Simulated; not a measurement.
**BaMn2: one candidate structure**

Aim: relax BaMn2 from this start, cubic Laves (C15) type (Fd-3m, No. 227), and see where it ends.

Method: DFT PBE, scalar-relativistic, plane waves, PAW.

## (1) Starting point

Symmetry: Fd-3m, No. 227, cubic system. The conventional cell has a = 8.011 Å, b = 8.011 Å, c = 8.011 Å, α = 90.00°, β = 90.00°, γ = 90.00°. Ba (site symmetry -43m) is surrounded by 12 Mn at 3.32 Å and 4 Ba at 3.47 Å. Mn (site symmetry -3m) is surrounded by 6 Mn at 2.83 Å.

Coordinates:

```cif
data_structure
_symmetry_space_group_name_H-M 'P 1'
_symmetry_Int_Tables_number 1
_cell_length_a 5.6647
_cell_length_b 5.6647
_cell_length_c 5.6647
_cell_angle_alpha 60.000
_cell_angle_beta 60.000
_cell_angle_gamma 60.000
_cell_volume 128.53
loop_
_atom_site_label
_atom_site_type_symbol
_atom_site_fract_x
_atom_site_fract_y
_atom_site_fract_z
_atom_site_occupancy
Ba1 Ba 0.00000 0.00000 0.00000 1
Ba2 Ba 0.25000 0.25000 0.25000 1
Mn1 Mn 0.62500 0.62500 0.62500 1
Mn2 Mn 0.12500 0.62500 0.62500 1
Mn3 Mn 0.62500 0.62500 0.12500 1
Mn4 Mn 0.62500 0.12500 0.62500 1
```

## (2) Probe: one point at the start

Contents of input.yaml:

```yaml
crystal:
  lattice:
    - [0.0, 4.0055368449, 4.0055368449]
    - [4.0055368449, 0.0, 4.0055368449]
    - [4.0055368449, 4.0055368449, 0.0]
  atoms:
    - { symbol: Ba, position: [0.0, 0.0, 0.0] }
    - { symbol: Ba, position: [0.25, 0.25, 0.25] }
    - { symbol: Mn, position: [0.625, 0.625, 0.625], spin: 4.0 }
    - { symbol: Mn, position: [0.125, 0.625, 0.625], spin: 4.0 }
    - { symbol: Mn, position: [0.625, 0.625, 0.125], spin: 4.0 }
    - { symbol: Mn, position: [0.625, 0.125, 0.625], spin: 4.0 }
basis:
  ecutwfc: 420
kpoints:
  mp_grid: { grid: [4, 4, 4] }
hamiltonian:
  xc: pbe
scf:
  occupations: { method: gaussian, width: 0.1 }
  lower_state_search: "off"
output:
  forces: true
  stress: true
  eigenvalues: true
  populations: true
magnetization:
  spin_polarized: true
```

On the command line:

```console
$ dft run input.yaml --threads 1 --pin off --max-ram 2560MiB --backend cpu --events-out ev --progress --plain --runs-dir out
```

Standard output:

```text
Warning: RAYON_NUM_THREADS=1 ignored (pool sized by the plan → 1); use --threads N
Engine: dft, x86_64-unknown-linux-gnu
Pseudopotentials: kind: paw
Pseudopotential: Ba, paw, valence charge 10, recommended cutoff 420 eV (normal), Ba.paw
Pseudopotential: Mn, paw, valence charge 15, recommended cutoff 420 eV (normal), Mn.paw
Functional definition: PBE
  parameter kappa = 0.804
  parameter beta = 0.06672455060314922
  exchange = pbe_x(kappa = kappa, mu = beta*pi^2/3)
  correlation = pbe_c(beta = beta)
Crystal: 6 atoms, lattice volume = 128.532 Å³
Basis set: ecut = 420 eV, 2565 PW (Γ), exchange–correlation on 80×80×80 points (8 copies of the dense FFT grid, shifted against one another)
Bands: 58, of which v1, the nominal top of the filled ones, is band 40 counted from 1 (39 counted from 0)
Symmetry: 48 space group operations
Space group: Fd-3m (ITA 227), of the structure as read, at distance tolerance 5.0e-5 Å
Magnetic group: BNS 227.128 (UNI 1630), of the structure as read, at distance tolerance 5.0e-5 Å
k-points: 8 of 64
Non-local potential: Ba, projectors of the file, l = 0: 3, l = 1: 2, l = 2: 2, l = 3: 2
Non-local potential: Mn, projectors of the file, l = 0: 3, l = 1: 2, l = 2: 3, l = 3: 1
PAW form: soft (Blöchl's): semilocal exchange-correlation on the pseudo side does not see the compensation charge
PAW one-centre angular grid: Ba, 194 points (default); XC on 64 Gauss nodes
PAW one-centre angular grid: Mn, 590 points (default); XC on 64 Gauss nodes
Initial density: superposition of atomic densities (chi_scale 0.1, normalization cell, long waves kept (reshape's long-wave potential 0.00 eV rms))
Starting moments: Σ|m| = 16 μB on 4 of 6 sites
Initial wavefunctions: pseudopotential atomic-orbital guess
Functional: x = pbe(κ = 0.804, μ = 0.2195149727645171), c = pbe(β = 0.06672455060314922)
SCF iter   1: F=—  HF=-27490.230302 eV  |F-HF|=—  |Δ(HF+E_count)|=         —  Δρ=5.29e-2 (↑5.29e-2 ↓1.91e-2)  dr2=7.23e0  dr2_m=5.03e-1  M=14.241 μB ∫|m|=15.203 μB  β_m=0.30  ethr=3.10e-3  ⟨swp⟩=9.4  Hψ=4244  notcnv=0
preconditioner: auto → Kerker (q_TF=auto, 2.521 Å⁻¹)  [metal: Δε(μ)=0.017 eV  Ē_g=7.629 eV  σ=0.100 eV  W_gap=0.10  n_scr=26 (ndim 8)  ℏωp=21.7 eV  f_vac=0.000  D(μ)=13.19/eV (n_scr^D=168)]
spin=Collinear: Kerker preconditioning applied to the charge; magnetization (m = ρ↑ − ρ↓) channel mixes plain (no charge-response kernel on spin).
SCF iter   2: F=—  HF=-27489.451558 eV  |F-HF|=—  |Δ(HF+E_count)|=   7.79e-1  Δρ=2.15e-2 (↑1.25e-2 ↓2.15e-2)  dr2=1.54e-1  dr2_m=2.88e-1  M=13.933 μB ∫|m|=14.888 μB  β_m=0.30  ethr=3.10e-3  ⟨swp⟩=3.2  Hψ=1686  notcnv=0  defer=95
Mixer restart at iter 2: flushing history
spin-set hold released at iteration 2 (the charge has settled, or the pull on large starting moments outlasts its swing): the magnetisation degrees of freedom join the quasi-Newton model from the next iteration; the mixer history was flushed
SCF iter   3: F=—  HF=-27489.529228 eV  |F-HF|=—  |Δ(HF+E_count)|=   7.77e-2  Δρ=1.56e-2 (↑1.29e-2 ↓1.56e-2)  dr2=6.41e-2  dr2_m=2.20e-1  M=13.721 μB ∫|m|=14.769 μB  β_m=0.65  ethr=1.93e-4  ⟨swp⟩=2.2  Hψ=1684  notcnv=0  defer=98
SCF iter   4: F=—  HF=-27489.772494 eV  |F-HF|=—  |Δ(HF+E_count)|=   2.43e-1  Δρ=1.46e-2 (↑9.66e-3 ↓1.46e-2)  dr2=6.52e-1  dr2_m=1.37e-2  M=13.320 μB ∫|m|=14.367 μB  β_m=0.55  ethr=8.01e-5  ⟨swp⟩=2.2  Hψ=1665  notcnv=0  defer=98
SCF iter   5: F=—  HF=-27489.706792 eV  |F-HF|=—  |Δ(HF+E_count)|=   6.57e-2  Δρ=2.03e-3 (↑1.53e-3 ↓2.03e-3)  dr2=3.85e-3  dr2_m=2.47e-3  M=13.322 μB ∫|m|=14.409 μB  β_m=0.62  ethr=8.01e-5  ⟨swp⟩=2.4  Hψ=1729  notcnv=0  defer=102
SCF iter   6: F=—  HF=-27489.709110 eV  |F-HF|=—  |Δ(HF+E_count)|=   2.32e-3  Δρ=1.61e-3 (↑9.40e-4 ↓1.61e-3)  dr2=1.04e-3  dr2_m=1.68e-3  M=13.340 μB ∫|m|=14.411 μB  β_m=0.81  ethr=4.81e-6  ⟨swp⟩=2.0  Hψ=1765  notcnv=0  defer=102
SCF iter   7: F=—  HF=-27489.711405 eV  |F-HF|=—  |Δ(HF+E_count)|=   2.30e-3  Δρ=7.71e-4 (↑6.00e-4 ↓7.71e-4)  dr2=7.82e-4  dr2_m=2.21e-4  M=13.338 μB ∫|m|=14.377 μB  β_m=0.91  ethr=1.30e-6  ⟨swp⟩=2.1  Hψ=1427  notcnv=0  defer=102
SCF iter   8: F=—  HF=-27489.713444 eV  |F-HF|=—  |Δ(HF+E_count)|=   2.04e-3  Δρ=9.29e-4 (↑5.97e-4 ↓9.29e-4)  dr2=2.66e-3  dr2_m=9.65e-5  M=13.338 μB ∫|m|=14.326 μB  β_m=0.95  ethr=9.78e-7  ⟨swp⟩=2.0  Hψ=1489  notcnv=0  defer=102  recentre
SCF iter   9: F=—  HF=-27489.713244 eV  |F-HF|=—  |Δ(HF+E_count)|=   2.00e-4  Δρ=4.58e-4 (↑4.58e-4 ↓3.96e-4)  dr2=2.77e-4  dr2_m=1.01e-4  M=13.339 μB ∫|m|=14.335 μB  β_m=0.92  ethr=9.78e-7  ⟨swp⟩=2.2  Hψ=1316  notcnv=0  defer=102
SCF iter  10: F=—  HF=-27489.713832 eV  |F-HF|=—  |Δ(HF+E_count)|=   5.88e-4  Δρ=1.73e-4 (↑1.73e-4 ↓1.23e-4)  dr2=6.42e-6  dr2_m=2.38e-5  M=13.339 μB ∫|m|=14.297 μB  β_m=0.93  ethr=3.47e-7  ⟨swp⟩=2.3  Hψ=1501  notcnv=0  defer=102
SCF iter  11: F=—  HF=-27489.713851 eV  |F-HF|=—  |Δ(HF+E_count)|=   1.92e-5  Δρ=7.77e-5 (↑1.89e-5 ↓7.77e-5)  dr2=1.01e-5  dr2_m=1.98e-6  M=13.339 μB ∫|m|=14.289 μB  β_m=0.96  ethr=8.02e-9  ⟨swp⟩=2.1  Hψ=1587  notcnv=0  defer=102
SCF iter  12: F=—  HF=-27489.713851 eV  |F-HF|=—  |Δ(HF+E_count)|=   8.46e-8  Δρ=8.17e-6 (↑5.08e-6 ↓8.17e-6)  dr2=2.86e-7  dr2_m=1.04e-8  M=13.338 μB ∫|m|=14.290 μB  β_m=0.96  ethr=8.02e-9  ⟨swp⟩=2.2  Hψ=1134  notcnv=0  defer=102
SCF iter  13: F=-27489.713851 eV  HF=-27489.713851 eV  |F-HF|=3.48e-9  |Δ(HF+E_count)|=   1.62e-8  Δρ=2.28e-6 (↑9.58e-7 ↓2.28e-6)  dr2=1.02e-8  dr2_m=9.29e-10  M=13.338 μB ∫|m|=14.290 μB  ethr=1.25e-10  ⟨swp⟩=11.9  Hψ=4621  notcnv=0
SCF 1 converged in 13 iterations: F = -27489.713851 eV  dr2 = 1.02e-8
SCF converged after 13 iterations
Magnetization: 13.3385 μB (46.6692 up, 33.3308 down)
Absolute magnetization: 14.2921 μB (∫|ρ↑−ρ↓|, with the PAW one-centre terms)
Spin contamination: 0.6304 ħ² per cell (⟨S²⟩ above its minimum at these occupations)
Per-site moments (μB) at R_I (Å): [(-0.11532955578561675, 1.3700014760929708), (-0.11532955578561666, 1.3700014760929708), (3.335400389025877, 1.1683411844450604), (3.3354003890258763, 1.1683411844450604), (3.3354003890258777, 1.1683411844450604), (3.3354003890258728, 1.1683411844450604)]
Free energy (F): -27489.713851 eV
Harris-Foulkes:  -27489.713851 eV  (|F-HF|=3.48e-9)
Internal energy: -27489.646740 eV  (E = F + TS)
E sigma→0 (E₀):  -27489.680296 eV
Entropy (-TS):   -0.067111 eV (-11.185 meV/atom)
Fermi energy:    12.806957 eV
--- Per-component energies (eV) ---
  E_band       = -1068.117231
  E_kinetic    = 1553.992459
  E_local      = -10025.818747  (includes V_loc(G=0)·N_el)
  E_nonlocal   = 1108.495668
  E_hartree    = 4217.912134
  E_xc         = -786.418868
  E_vxc        = -847.720161  (∫ρ·V_xc dr)
  E_paw        = -15668.868132  (= ΣΔE_a)
  E_vpaw       = -1292.897829  (= ΣTr[D̂ρ^β])
  E_aug_tail   = -0.000041  (compensation charges beyond the density's cutoff)
  E_ewald      = -7888.941215
  E_smearing   = -0.067111  (= −TS)
  E_closure    = 0.000000  (closes the sum)
  Σ components = -27489.713851   (vs F -27489.713851, Δ=0.00e0)
--- Forces (eV/Å), atoms counted from 1 ---
  atom   1  Ba     0.00000000     0.00000000    -0.00000000
  atom   2  Ba     0.00000000     0.00000000    -0.00000000
  atom   3  Mn     0.00000000    -0.00000000    -0.00000000
  atom   4  Mn     0.00000000     0.00000000     0.00000000
  atom   5  Mn     0.00000000    -0.00000000     0.00000000
  atom   6  Mn     0.00000000    -0.00000000    -0.00000000
  max |Σ_I F_I| component: 2.54e-17 eV/Å
--- Stress (GPa, compression-positive) ---
        2.913322       0.000000      -0.000000
        0.000000       2.913322       0.000000
        0.000000      -0.000000       2.913322
  P = ⅓ Tr σ = 2.9133 GPa (29.133 kbar)
--- Band table (eV; the first three rows and the last of 16) ---
  k-point 0 ↑: bands = ["-67.6828", "-67.6646", "-67.6646", "-67.6646", "-36.5288", "-36.5288", "-36.5288", "-36.5285", "-36.5285", "-36.4743", "-36.4743", "-36.4743", "-36.3608", "-36.2166", "-36.2166", "-36.2166", "-14.7983", "-14.3015", "-0.4876", "-0.4876", "-0.4876", "0.4236", "0.4236", "0.4236", "7.0115", "9.4538", "9.4538", "9.4538", "9.5613", "10.1830", "10.1830", "10.4657", "10.4657", "10.4657", "11.2769", "11.2769", "11.2769", "11.4055", "11.4055", "11.4858", "11.4858", "11.4858", "12.2538", "12.2538", "12.4330", "12.4330", "12.4330", "12.9702", "13.5586", "13.5586", "13.5586", "15.0201", "15.0201", "15.0201", "18.6437", "18.6437", "18.6437", "19.0175"]
  k-point 1 ↑: bands = ["-67.6809", "-67.6665", "-67.6646", "-67.6646", "-36.5287", "-36.5287", "-36.5270", "-36.5207", "-36.5207", "-36.4814", "-36.4814", "-36.4743", "-36.3461", "-36.2334", "-36.2176", "-36.2176", "-14.7469", "-14.3559", "-0.5526", "-0.5526", "-0.5401", "0.4356", "0.5049", "0.5049", "7.6141", "9.5289", "9.5506", "9.5506", "9.8729", "10.2172", "10.2572", "10.2572", "10.3833", "10.3833", "11.0667", "11.0667", "11.2333", "11.2557", "11.3072", "11.3072", "11.3978", "11.3978", "11.6806", "11.8027", "11.8027", "12.4329", "13.0596", "13.2041", "13.2041", "13.8287", "13.8287", "15.1818", "15.1818", "16.3503", "18.2009", "18.2009", "18.7094", "19.0049"]
  k-point 2 ↑: bands = ["-67.6782", "-67.6692", "-67.6646", "-67.6646", "-36.5287", "-36.5287", "-36.5254", "-36.5062", "-36.5062", "-36.4949", "-36.4949", "-36.4743", "-36.3242", "-36.2573", "-36.2186", "-36.2186", "-14.6753", "-14.4306", "-0.6409", "-0.6079", "-0.6079", "0.5255", "0.5756", "0.5756", "8.4429", "9.5371", "9.6714", "9.6714", "9.7764", "10.3134", "10.3651", "10.3651", "10.6399", "10.6399", "10.6817", "10.7070", "10.7070", "10.7787", "10.8890", "10.8890", "11.2349", "11.3912", "11.3912", "11.6368", "11.6368", "12.4328", "13.4853", "13.7715", "13.7715", "13.7823", "13.7823", "15.7032", "15.7032", "15.9075", "18.0785", "18.0785", "18.5097", "19.4106"]
  k-point 7 ↓: bands = ["-64.1406", "-64.1406", "-64.1304", "-64.1304", "-33.0016", "-33.0016", "-32.9969", "-32.9969", "-32.9741", "-32.9741", "-32.9627", "-32.9627", "-32.9376", "-32.9376", "-32.8699", "-32.8699", "-14.6026", "-14.6026", "-0.9076", "-0.9076", "-0.1402", "-0.1402", "0.6688", "0.6688", "9.6699", "9.6699", "11.7549", "11.7549", "11.8272", "11.8272", "12.4736", "12.4736", "12.8364", "12.8364", "12.8384", "12.8384", "13.3593", "13.3593", "13.4132", "13.4132", "13.8675", "13.8675", "14.2870", "14.2870", "14.7963", "14.7963", "15.2262", "15.2262", "15.8969", "15.8969", "16.2705", "16.2705", "16.9023", "16.9023", "17.8135", "17.8135", "17.9371", "17.9371"]
--- Löwdin populations: 6 sites ---
  site symbol       q [e]    m [muB]
     0     Ba      8.6807    -0.0599
     1     Ba      8.6807    -0.0599
     2     Mn     15.0604     3.5196
     3     Mn     15.0604     3.5196
     4     Mn     15.0604     3.5196
     5     Mn     15.0604     3.5196
  spilling = 0.029962 (of n_electrons = 80.000000)
```

Run time: 12 s. Hardware: 1 thread of Intel Xeon Platinum 8488C (Sapphire Rapids), shared host; peak memory 0.5 GiB.

Per atom:

| atom | moment in the atom's sphere (μB) | Löwdin electrons |
| --- | --- | --- |
| Ba1 | -0.12 | 8.68 |
| Ba2 | -0.12 | 8.68 |
| Mn3 | 3.34 | 15.06 |
| Mn4 | 3.34 | 15.06 |
| Mn5 | 3.34 | 15.06 |
| Mn6 | 3.34 | 15.06 |

The Löwdin counts miss 2.40 of the 80 electrons, which the atomic orbitals do not span, so they are no charges.

From the probe: pressure 2.9 GPa, largest force 0.00 eV/Å, gap on this mesh none (metal). The gap decides the next run's mesh: 8×8×8 points.

(Continued in part 2 of 4.)
